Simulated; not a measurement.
# B2C3: the cost of one run

Computed with an electronic-structure code (DFT PBE, scalar-relativistic, plane waves, PAW, unless a step's input says otherwise).

3 further runs of the same task are left out: 3 set aside as unsound or not needed.

### Step 1. The system as given

The structure is trigonal, space group P-3m1 (No. 164). The conventional cell has a = 2.958 Å, b = 2.958 Å, c = 4.602 Å, α = 90.00°, β = 90.00°, γ = 120.00°. Around B (site symmetry 3m) lie 7 C at 1.78 to 2.05 Å. Around C (site symmetry -3m) lie 6 B at 2.05 Å. Around C (site symmetry 3m) lie 4 B at 1.78 to 1.84 Å.

Coordinates:

```
B C
1.0
     2.95781    0.00000    0.00000
    -1.47891    2.56154    0.00000
     0.00000    0.00000    4.60188
B C
2 3
Direct
  0.33333 0.66667 0.24500
  0.66667 0.33333 0.75500
  0.00000 0.00000 0.00000
  0.33333 0.66667 0.64500
  0.66667 0.33333 0.35500
```

(A quick probe on a coarse mesh, which set the mesh and smearing, is not shown.)

### Step 3. A loose first relaxation

input.yaml reads:

```yaml
crystal:
  lattice:
    - [2.9578140162, 0.0, 0.0]
    - [-1.4789070081, 2.5615420777, 0.0]
    - [0.0, 0.0, 4.601878152]
  atoms:
    - { symbol: B, position: [0.3333333333, 0.6666666667, 0.245] }
    - { symbol: B, position: [0.6666666667, 0.3333333333, 0.755] }
    - { symbol: C, position: [0.0, 0.0, 0.0] }
    - { symbol: C, position: [0.3333333333, 0.6666666667, 0.645] }
    - { symbol: C, position: [0.6666666667, 0.3333333333, 0.355] }
basis:
  ecutwfc: 420
kpoints:
  mp_grid: { grid: [6, 6, 4] }
hamiltonian:
  xc: pbe
scf:
  occupations: { method: gaussian, width: 0.1 }
  lower_state_search: "off"
output:
  forces: true
  stress: true
  eigenvalues: true
relax:
  adjacent_minimum: "off"
  f_tol: 0.04
  max_steps: 70
  cell: { stress_tol: 0.4 }
```

Launch:

```console
> dft run input.yaml --threads 1 --pin off --max-ram 2560MiB --backend cpu --events-out ev --progress --plain --runs-dir out
```

**Question.** How long does this run take on 1 thread of Arm Neoverse V2, shared host, and how much memory does it need?

About 17 s, with a peak of 0.29 GiB.
